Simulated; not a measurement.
# SiNH3ClO (SMILES [NH][SiH](O)Cl) at UHF/3-21G

Aim: the vertical ionisation energy of SiNH3ClO at UHF/3-21G, from 2 runs. 

The results are computed with an electronic-structure code.

127 further runs of the same task are left out: 1 that didn't finish, 126 set aside as unsound or not needed. Runs told in other sessions of the task aren't counted.

## (1) The structure to begin with

SiNH3ClO has 7 atoms, charge 0, and is taken as a doublet. SMILES: `[NH][SiH](O)Cl`. Geometry: relaxed at PBE0-D4/def2-TZVP. This is one conformer, not always the lowest.

Bond lengths: N1–Si2 1.738 Å, Si2–O3 1.624 Å, Si2–Cl4 2.056 Å, N1–H5 1.022 Å, Si2–H6 1.475 Å, O3–H7 0.960 Å. Angles: N1–Si2–O3 110.0°, N1–Si2–Cl4 103.5°, O3–Si2–Cl4 112.0°, N1–Si2–H6 116.4°, O3–Si2–H6 106.1°, Cl4–Si2–H6 109.1°, Si2–N1–H5 114.8°, Si2–O3–H7 118.0°.

## (2) The energy at UHF/3-21G

File job.yaml:

```yaml
crystal:
  periodic: [false, false, false]
  atoms:
    - symbol: "N"
      position_ang: [-0.309900, 1.111500, -0.879100]
    - symbol: Si
      position_ang: [-0.073900, -0.114300, 0.330400]
    - symbol: O
      position_ang: [1.465600, -0.630300, 0.304800]
    - symbol: Cl
      position_ang: [-1.390000, -1.593900, -0.221000]
    - symbol: H
      position_ang: [-1.151500, 1.677300, -0.756300]
    - symbol: H
      position_ang: [-0.348600, 0.280200, 1.724700]
    - symbol: H
      position_ang: [1.869600, -0.798400, -0.549200]
basis:
  gaussian: {orbitals: 3-21G.json}
magnetization: {spin_polarized: true, initial_magnetization: 1}
hamiltonian: {xc: hf}
accuracy: high
output: {orbitals: {seedname: orbitals}}
```

The basis set 3-21G is read from a file made from the Basis Set Exchange's data (not shown).

Command:

```bash
$ dft run job.yaml --threads 1 --pin off --max-ram 3480MiB --events-out events.jsonl --progress --plain --runs-dir runs
```

Log:

```text
Warning: RAYON_NUM_THREADS=1 ignored (pool sized by the plan → 1); use --threads N
Functional definition: HF
  name "HF"
  exchange = exact_x
  correlation = 0
1139 factors; integrals over basis functions are off by at most 6.0e-9 eV
mean field evaluation 1: about -23809.3981 eV, gradient 2.3e1 eV
mean field evaluation 2: about -23809.6286 eV, gradient 2.4e1 eV
mean field evaluation 4: about -23812.2318 eV, gradient 2.0e0 eV
mean field evaluation 8: about -23812.2833 eV, gradient 3.2e-1 eV
mean field evaluation 16: about -23812.2861 eV, gradient 9.3e-6 eV
mean field evaluation 32: about -23811.2908 eV, gradient 8.6e-1 eV
mean field evaluation 64: about -23812.2738 eV, gradient 1.3e0 eV
mean field -23812.28608729 eV, -875.0853731608 hartree, gradient 2.9e-8 eV, S^2 0.756420; 2 other end points of the search recorded, 0 dependent functions left out
reference -23812.28608729 eV, -875.0853731608 hartree; 25, 24 occupied and 25, 26 virtual orbitals, 1139 factors
Total energy: -23812.28608729 eV, -875.0853731608 hartree
```

Wall time 1.7 s (1 thread of Arm Neoverse V1, shared host); peak memory 0.16 GiB.

## (3) The singlet cation, same level

File input.yaml:

```yaml
crystal:
  periodic: [false, false, false]
  atoms:
    - symbol: "N"
      position_ang: [-0.309900, 1.111500, -0.879100]
    - symbol: Si
      position_ang: [-0.073900, -0.114300, 0.330400]
    - symbol: O
      position_ang: [1.465600, -0.630300, 0.304800]
    - symbol: Cl
      position_ang: [-1.390000, -1.593900, -0.221000]
    - symbol: H
      position_ang: [-1.151500, 1.677300, -0.756300]
    - symbol: H
      position_ang: [-0.348600, 0.280200, 1.724700]
    - symbol: H
      position_ang: [1.869600, -0.798400, -0.549200]
basis:
  gaussian:
    orbitals: 3-21G.json
output:
  orbitals: {seedname: orbitals}
hamiltonian:
  xc: hf
accuracy: high
total_charge: 1
```

The basis set 3-21G is read from a file made from the Basis Set Exchange's data (not shown).

Command:

```bash
$ dft run input.yaml --threads 1 --pin off --max-ram 3480MiB --events-out events.jsonl --progress --plain --runs-dir runs
```

Log:

```text
Warning: RAYON_NUM_THREADS=1 ignored (pool sized by the plan → 1); use --threads N
Functional definition: HF
  name "HF"
  exchange = exact_x
  correlation = 0
1138 factors; integrals over basis functions are off by at most 6.0e-9 eV
mean field evaluation 1: about -23795.5814 eV, gradient 4.7e1 eV
mean field evaluation 2: about -23795.7877 eV, gradient 4.7e1 eV
mean field evaluation 4: about -23800.3256 eV, gradient 3.4e0 eV
mean field evaluation 8: about -23800.4484 eV, gradient 7.1e-1 eV
mean field evaluation 16: about -23800.4816 eV, gradient 9.7e-3 eV
mean field -23800.48157205 eV, -874.6515652269 hartree, gradient 3.2e-8 eV, S^2 0.000000; 0 other end points of the search recorded, 0 dependent functions left out
reference -23800.48157205 eV, -874.6515652269 hartree; 24, 24 occupied and 26, 26 virtual orbitals, 1138 factors
Total energy: -23800.48157205 eV, -874.6515652269 hartree
```

It took 0.78 s on 1 thread of Arm Neoverse V1, shared host; peak memory 0.11 GiB.

## (4) Summary of results

Level: UHF/3-21G.

```
                                            quantity          value
                      doublet SiNH3ClO: total energy  -875.08537 Eh
doublet SiNH3ClO: HOMO energy (highest over α and β)      -11.65 eV
 doublet SiNH3ClO: LUMO energy (lowest over α and β)        1.71 eV
                              doublet SiNH3ClO: ⟨S²⟩          0.756
                        singlet cation: total energy  -874.65157 Eh
                         singlet cation: HOMO energy      -18.48 eV
                         singlet cation: LUMO energy       -9.63 eV
                       singlet cation: HOMO–LUMO gap        8.85 eV
  vertical ionisation energy (to the singlet cation)      11.805 eV
```

What this shows: Removing an electron at fixed nuclei costs 11.80 eV (1139 kJ/mol). Only the singlet of the ionised species was computed; a triplet could lie lower.
